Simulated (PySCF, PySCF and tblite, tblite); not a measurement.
# C₈H₁₃F: conformers and averaged spectra

Which conformers does C₈H₁₃F (`F[C@H]1C[C@H]2CCC[C@H]2C1`) populate, and what do their averaged NMR parameters look like?

Programs: PySCF 2.14.0 with density-fitted response routines of our own, and tblite 0.8.0. All values are computed, except where a source is named. Atoms count from 0 throughout.

### Step 1. The molecule as given

22 atoms, charge 0, multiplicity 1; geometry from: MMFF94s geometry.

Bonds of the start (Å): C1–C2 1.52, C1–C8 1.53, C1–H9 1.08, C2–C3 1.53, C2–H10 1.10, C2–H11 1.09, C3–C4 1.53, C3–C7 1.55, C3–H12 1.08, C4–C5 1.52, C4–H13 1.11, C4–H14 1.10, C5–C6 1.52, C5–H15 1.11, C5–H16 1.10, C6–C7 1.52, C6–H17 1.09, C6–H18 1.10, C7–C8 1.53, C7–H19 1.10, C8–H20 1.09, C8–H21 1.09, F0–C1 1.35.

### Step 2. GFN2-xTB relaxation, conformer 1

The job: settings as JSON, then the geometry in Å.

```
{"job": {"xc": "GFN2-xTB", "basis": "xTB", "kind": "relax"}, "charge": 0, "multiplicity": 1}
F     -2.591000    -0.982600     1.829000
C     -1.988800    -0.625100     0.670000
C     -1.389700     0.761900     0.788200
C     -0.345400     0.807900    -0.332800
C      0.931200     1.544900     0.064300
C      1.848000     0.466800     0.608800
C      1.577200    -0.725000    -0.294500
C      0.078500    -0.667100    -0.544900
C     -0.754700    -1.494900     0.441100
H     -2.704600    -0.707600    -0.140900
H     -2.165700     1.536000     0.648400
H     -0.964200     0.914900     1.780200
H     -0.787300     1.225800    -1.225700
H      1.388400     1.980100    -0.846100
H      0.760000     2.367400     0.772300
H      1.584400     0.234800     1.661000
H      2.905300     0.772100     0.590900
H      2.113800    -0.605000    -1.237700
H      1.904300    -1.669000     0.160200
H     -0.150400    -0.986700    -1.567700
H     -0.232000    -1.659300     1.387900
H     -1.027700    -2.471100     0.038400
```

Command:

```
$ OMP_NUM_THREADS=1 python ens_run.py task.json out
```

This one command runs the whole study; its stages follow in the order run.

Output:

```text
step      E/eV     max force
  0    -776.24244    1.226
  1    -776.30039    0.440
  2    -776.30946    0.257
  3    -776.31816    0.160
  4    -776.32083    0.103
  5    -776.32272    0.106
  6    -776.32353    0.112
  7    -776.32423    0.087
  8    -776.32465    0.048
  9    -776.32494    0.037
 10    -776.32494    0.037
 11    -776.32505    0.027
 12    -776.32528    0.029
 13    -776.32537    0.030
 14    -776.32570    0.038
 15    -776.32594    0.034
 16    -776.32617    0.035
 17    -776.32634    0.036
 18    -776.32650    0.034
 19    -776.32662    0.023
 20    -776.32671    0.027
 21    -776.32678    0.024
 22    -776.32685    0.022
 23    -776.32693    0.022
 24    -776.32699    0.023
 25    -776.32706    0.026
 26    -776.32714    0.030
 27    -776.32725    0.031
 28    -776.32737    0.027
 29    -776.32749    0.027
 30    -776.32758    0.027
 31    -776.32765    0.020
 32    -776.32770    0.016
 33    -776.32774    0.017
 34    -776.32777    0.022
 35    -776.32781    0.024
 36    -776.32785    0.023
 37    -776.32789    0.016
 38    -776.32793    0.010
 39    -776.32796    0.010
 40    -776.32798    0.010
 41    -776.32799    0.008
 42    -776.32800    0.007
 43    -776.32801    0.006
 44    -776.32801    0.004
 45    -776.32802    0.004
```

Gain 0.086 eV; displacement 0.04 Å root mean square.

GFN2-xTB relaxation, conformer 2:

The job: settings as JSON, then the geometry in Å.

```
{"job": {"xc": "GFN2-xTB", "basis": "xTB", "kind": "relax"}, "charge": 0, "multiplicity": 1}
F     -1.291000     0.438200     1.765300
C     -1.817300    -0.226300     0.692100
C     -1.615800     0.602700    -0.550300
C     -0.163700     0.393700    -0.952700
C      0.802500     1.433800    -0.380900
C      2.034600     0.634600    -0.014100
C      1.450700    -0.621600     0.597200
C      0.263400    -0.948300    -0.296900
C     -0.967900    -1.475500     0.445600
H     -2.864500    -0.459000     0.918300
H     -2.277200     0.220500    -1.351100
H     -1.864700     1.658900    -0.389900
H     -0.067300     0.340900    -2.025100
H      1.032700     2.212300    -1.127600
H      0.389600     1.938000     0.502300
H      2.684300     1.174600     0.698800
H      2.625000     0.392400    -0.902600
H      2.174500    -1.448900     0.630800
H      1.131300    -0.422700     1.637100
H      0.573500    -1.668500    -1.064000
H     -0.715400    -1.993100     1.371000
H     -1.527800    -2.157300    -0.204200
```

Output:

```text
step      E/eV     max force
  0    -776.25089    1.134
  1    -776.29786    0.330
  2    -776.30277    0.255
  3    -776.31076    0.172
  4    -776.31349    0.139
  5    -776.31578    0.098
  6    -776.31697    0.080
  7    -776.31822    0.083
  8    -776.31924    0.076
  9    -776.32011    0.069
 10    -776.32075    0.066
 11    -776.32131    0.057
 12    -776.32183    0.043
 13    -776.32225    0.041
 14    -776.32253    0.038
 15    -776.32253    0.038
 16    -776.32263    0.030
 17    -776.32289    0.029
 18    -776.32296    0.028
 19    -776.32313    0.024
 20    -776.32325    0.026
 21    -776.32341    0.029
 22    -776.32356    0.030
 23    -776.32372    0.031
 24    -776.32386    0.025
 25    -776.32399    0.027
 26    -776.32411    0.026
 27    -776.32424    0.034
 28    -776.32436    0.040
 29    -776.32448    0.039
 30    -776.32459    0.033
 31    -776.32471    0.026
 32    -776.32481    0.018
 33    -776.32487    0.014
 34    -776.32491    0.015
 35    -776.32496    0.018
 36    -776.32501    0.018
 37    -776.32507    0.014
 38    -776.32510    0.010
 39    -776.32512    0.012
 40    -776.32513    0.011
 41    -776.32515    0.009
 42    -776.32517    0.009
 43    -776.32518    0.008
 44    -776.32519    0.010
 45    -776.32520    0.008
 46    -776.32521    0.005
 47    -776.32521    0.005
 48    -776.32522    0.004
 49    -776.32522    0.004
 50    -776.32522    0.003
```

Gain 0.074 eV; displacement 0.05 Å root mean square.

### Step 3. GFN2-xTB relaxation, conformer 3

The job: settings as JSON, then the geometry in Å.

```
{"job": {"xc": "GFN2-xTB", "basis": "xTB", "kind": "relax"}, "charge": 0, "multiplicity": 1}
F      1.108300     0.358900     1.864300
C      1.622800    -0.372000     0.845400
C      0.671800    -1.496400     0.490900
C     -0.285400    -0.904300    -0.585100
C     -1.698300    -0.622700    -0.069300
C     -1.613400     0.762600     0.536900
C     -0.649700     1.515000    -0.381400
C      0.303500     0.462400    -0.966600
C      1.717800     0.473800    -0.393700
H      2.596700    -0.749500     1.190400
H      1.221900    -2.322400     0.036900
H      0.127600    -1.883100     1.363800
H     -0.331400    -1.594900    -1.421800
H     -2.384000    -0.596300    -0.931100
H     -2.071100    -1.360300     0.632400
H     -1.210000     0.706900     1.568600
H     -2.584600     1.255300     0.601100
H     -1.225000     1.966200    -1.192400
H     -0.131400     2.323100     0.152300
H      0.342700     0.585300    -2.052900
H      2.060700     1.497800    -0.180300
H      2.400000     0.014000    -1.109100
```

Output:

```text
step      E/eV     max force
  0    -776.21612    0.951
  1    -776.26174    0.367
  2    -776.26883    0.235
  3    -776.27435    0.189
  4    -776.27779    0.162
  5    -776.28106    0.100
  6    -776.28297    0.079
  7    -776.28429    0.085
  8    -776.28531    0.099
  9    -776.28634    0.088
 10    -776.28730    0.075
 11    -776.28809    0.061
 12    -776.28875    0.059
 13    -776.28945    0.059
 14    -776.29019    0.070
 15    -776.29081    0.060
 16    -776.29125    0.043
 17    -776.29166    0.052
 18    -776.29218    0.057
 19    -776.29286    0.072
 20    -776.29355    0.062
 21    -776.29414    0.044
 22    -776.29465    0.043
 23    -776.29518    0.057
 24    -776.29570    0.049
 25    -776.29615    0.039
 26    -776.29615    0.039
 27    -776.29635    0.034
 28    -776.29672    0.025
 29    -776.29680    0.023
 30    -776.29706    0.036
 31    -776.29719    0.040
 32    -776.29735    0.035
 33    -776.29747    0.025
 34    -776.29760    0.026
 35    -776.29770    0.029
 36    -776.29779    0.024
 37    -776.29788    0.020
 38    -776.29796    0.019
 39    -776.29802    0.018
 40    -776.29807    0.016
 41    -776.29811    0.014
 42    -776.29815    0.014
 43    -776.29819    0.014
 44    -776.29824    0.018
 45    -776.29829    0.016
 46    -776.29834    0.016
 47    -776.29839    0.016
 48    -776.29844    0.016
 49    -776.29850    0.019
 50    -776.29856    0.017
 51    -776.29863    0.018
 52    -776.29869    0.024
 53    -776.29875    0.021
 54    -776.29879    0.015
 55    -776.29881    0.012
 56    -776.29883    0.013
 57    -776.29885    0.014
 58    -776.29887    0.010
 59    -776.29888    0.006
 60    -776.29889    0.007
 61    -776.29890    0.005
 62    -776.29890    0.005
 63    -776.29890    0.005
 64    -776.29891    0.005
 65    -776.29891    0.005
 66    -776.29892    0.006
 67    -776.29893    0.008
 68    -776.29894    0.011
 69    -776.29896    0.012
 70    -776.29898    0.012
 71    -776.29901    0.012
 72    -776.29903    0.011
 73    -776.29906    0.012
 74    -776.29909    0.013
 75    -776.29912    0.014
 76    -776.29916    0.015
 77    -776.29919    0.010
 78    -776.29920    0.008
 79    -776.29922    0.008
 80    -776.29923    0.011
 81    -776.29925    0.012
 82    -776.29927    0.009
 83    -776.29928    0.006
 84    -776.29928    0.006
 85    -776.29929    0.008
 86    -776.29930    0.009
 87    -776.29931    0.009
 88    -776.29932    0.010
 89    -776.29933    0.010
 90    -776.29934    0.008
 91    -776.29936    0.010
 92    -776.29937    0.010
 93    -776.29939    0.011
 94    -776.29940    0.010
 95    -776.29942    0.009
 96    -776.29943    0.009
 97    -776.29944    0.006
 98    -776.29944    0.006
 99    -776.29945    0.005
100    -776.29946    0.006
101    -776.29946    0.004
102    -776.29946    0.002
```

The energy fell by 0.083 eV, and the atoms moved 0.09 Å (root mean square).

**GFN2-xTB relaxation, conformer 4**

The job: settings as JSON, then the geometry in Å.

```
{"job": {"xc": "GFN2-xTB", "basis": "xTB", "kind": "relax"}, "charge": 0, "multiplicity": 1}
F      3.222400     0.197700    -0.801900
C      2.192600    -0.067200     0.036800
C      1.319900     1.144800     0.237700
C     -0.000900     0.564000     0.735400
C     -1.269900     1.218700     0.223100
C     -2.229900     0.053600    -0.002300
C     -1.323900    -1.028700    -0.578400
C     -0.030000    -0.895300     0.237100
C      1.259900    -1.104400    -0.554000
H      2.609100    -0.417600     1.004100
H      1.741600     1.860700     0.939500
H      1.184200     1.669900    -0.718700
H     -0.013500     0.552400     1.851600
H     -1.666400     1.955700     0.916000
H     -1.091500     1.740200    -0.735200
H     -3.050100     0.312200    -0.661000
H     -2.649800    -0.267600     0.960200
H     -1.770700    -2.032500    -0.479200
H     -1.152700    -0.840000    -1.634800
H     -0.056200    -1.579300     1.099500
H      1.120600    -0.902100    -1.622000
H      1.644800    -2.115900    -0.454500
```

Output:

```text
step      E/eV     max force
  0    -776.22776    0.900
  1    -776.26913    0.345
  2    -776.27663    0.195
  3    -776.28396    0.140
  4    -776.28587    0.114
  5    -776.28761    0.087
  6    -776.28844    0.089
  7    -776.28924    0.076
  8    -776.28978    0.046
  9    -776.29013    0.035
 10    -776.29013    0.035
 11    -776.29025    0.030
 12    -776.29047    0.029
 13    -776.29055    0.027
 14    -776.29079    0.030
 15    -776.29091    0.026
 16    -776.29100    0.026
 17    -776.29107    0.022
 18    -776.29115    0.020
 19    -776.29122    0.020
 20    -776.29127    0.022
 21    -776.29131    0.018
 22    -776.29134    0.010
 23    -776.29136    0.012
 24    -776.29138    0.013
 25    -776.29140    0.014
 26    -776.29142    0.014
 27    -776.29145    0.012
 28    -776.29147    0.009
 29    -776.29150    0.013
 30    -776.29152    0.014
 31    -776.29154    0.012
 32    -776.29156    0.008
 33    -776.29157    0.007
 34    -776.29158    0.008
 35    -776.29159    0.010
 36    -776.29160    0.009
 37    -776.29162    0.008
 38    -776.29164    0.009
 39    -776.29165    0.007
 40    -776.29166    0.005
 41    -776.29167    0.004
 42    -776.29167    0.004
```

Relaxing gained 0.064 eV and moved the atoms by 0.03 Å on average (rms).

### Step 4. Shieldings, conformer 1: PBE0/pcSseg-1

The job: settings as JSON, then the geometry in Å.

```
{"job": {"xc": "PBE0", "basis": "pcSseg-1", "kind": "nmr", "pop": true}, "charge": 0, "multiplicity": 1}
F     -2.584206    -0.984140     1.890305
C     -1.973103    -0.630086     0.705393
C     -1.400020     0.781506     0.767242
C     -0.343230     0.808923    -0.342983
C      0.940243     1.550410     0.049647
C      1.838458     0.462791     0.633523
C      1.584773    -0.721121    -0.296364
C      0.076623    -0.670698    -0.568626
C     -0.753377    -1.499076     0.418998
H     -2.739992    -0.729063    -0.072033
H     -2.162317     1.548852     0.643743
H     -0.934424     0.913493     1.745033
H     -0.776788     1.235808    -1.249423
H      1.411071     1.973366    -0.839107
H      0.746882     2.361175     0.750557
H      1.521446     0.218749     1.648201
H      2.886710     0.755510     0.663558
H      2.135202    -0.577083    -1.227407
H      1.891311    -1.672385     0.136114
H     -0.144572    -0.989671    -1.588999
H     -0.211084    -1.638425     1.355398
H     -1.020016    -2.479449     0.027817
```

Output:

```text
coarse grid: 17840 points
cycle   1  E = -411.8753467012  dE =  1.205e+00  |g| = 5.721e-01  |ddm| = 4.105e+00
cycle   2  E = -411.8466455485  dE =  2.870e-02  |g| = 7.287e-01  |ddm| = 1.069e+00
cycle   3  E = -411.9452556219  dE = -9.861e-02  |g| = 5.818e-02  |ddm| = 6.183e-01
cycle   4  E = -411.9457689676  dE = -5.133e-04  |g| = 2.810e-02  |ddm| = 6.624e-02
cycle   5  E = -411.9459301022  dE = -1.611e-04  |g| = 7.807e-03  |ddm| = 2.799e-02
cycle   6  E = -411.9459416287  dE = -1.153e-05  |g| = 2.134e-03  |ddm| = 1.059e-02
cycle   7  E = -411.9459425936  dE = -9.648e-07  |g| = 4.089e-04  |ddm| = 2.328e-03
final grid: 171104 points
cycle   8  E = -412.0100884407  dE = -8.269e-05  |g| = 1.024e-02  |ddm| = 4.776e-02
cycle   9  E = -412.0100701242  dE =  1.832e-05  |g| = 1.395e-02  |ddm| = 2.143e-02
cycle  10  E = -412.0101146374  dE = -4.451e-05  |g| = 1.294e-03  |ddm| = 1.283e-02
cycle  11  E = -412.0101149067  dE = -2.693e-07  |g| = 3.647e-04  |ddm| = 1.453e-03
cycle  12  E = -412.0101149268  dE = -2.011e-08  |g| = 8.240e-05  |ddm| = 3.387e-04
cycle  13  E = -412.0101149281  dE = -1.276e-09  |g| = 2.687e-05  |ddm| = 1.246e-04
cycle  14  E = -412.0101149282  dE = -1.626e-10  |g| = 4.971e-06  |ddm| = 2.680e-05
converged SCF energy = -412.0101149282

GIAO shielding tensors (ppm)
atom      isotropic    diamagn.    paramagn.     s11        s22        s33       span
  0 F      384.745     468.476     -83.731    361.417    390.289    402.527     41.110
  1 C       90.062     246.902    -156.840     43.468     79.014    147.705    104.237
  2 C      142.834     247.859    -105.025    108.471    151.880    168.152     59.681
  3 C      146.155     248.167    -102.012    115.984    154.070    168.410     52.425
  4 C      150.368     246.598     -96.231    128.235    156.690    166.177     37.942
  5 C      161.484     248.065     -86.581    134.696    173.075    176.681     41.985
  6 C      150.358     246.485     -96.127    128.221    156.663    166.188     37.967
  7 C      146.161     248.031    -101.870    115.996    154.059    168.428     52.432
  8 C      142.833     247.683    -104.850    108.477    151.865    168.159     59.682
  9 H       26.724      30.356      -3.632     23.384     27.052     29.737      6.354
 10 H       29.370      29.888      -0.518     25.054     27.543     35.513     10.458
 11 H       30.414      30.853      -0.439     26.830     30.041     34.371      7.541
 12 H       29.436      32.693      -3.257     25.357     26.898     36.053     10.697
 13 H       30.165      30.615      -0.451     24.903     27.619     37.972     13.069
 14 H       30.222      30.211       0.011     25.414     28.113     37.141     11.726
 15 H       30.091      30.685      -0.593     26.834     27.658     35.782      8.949
 16 H       30.099      29.181       0.918     24.999     26.790     38.508     13.509
 17 H       30.163      30.645      -0.482     24.900     27.619     37.970     13.070
 18 H       30.223      30.255      -0.032     25.414     28.116     37.140     11.726
 19 H       29.436      32.715      -3.279     25.355     26.900     36.053     10.699
 20 H       30.414      30.844      -0.431     26.829     30.038     34.375      7.546
 21 H       29.368      29.920      -0.552     25.054     27.541     35.509     10.456
```

It took 42 s on 1 thread of Arm Neoverse V1, shared host; peak memory 1 GiB.

In short: HOMO -8.59 eV, LUMO 1.08 eV; dipole 2.05 D.

(Continued in part 2 of 4.)
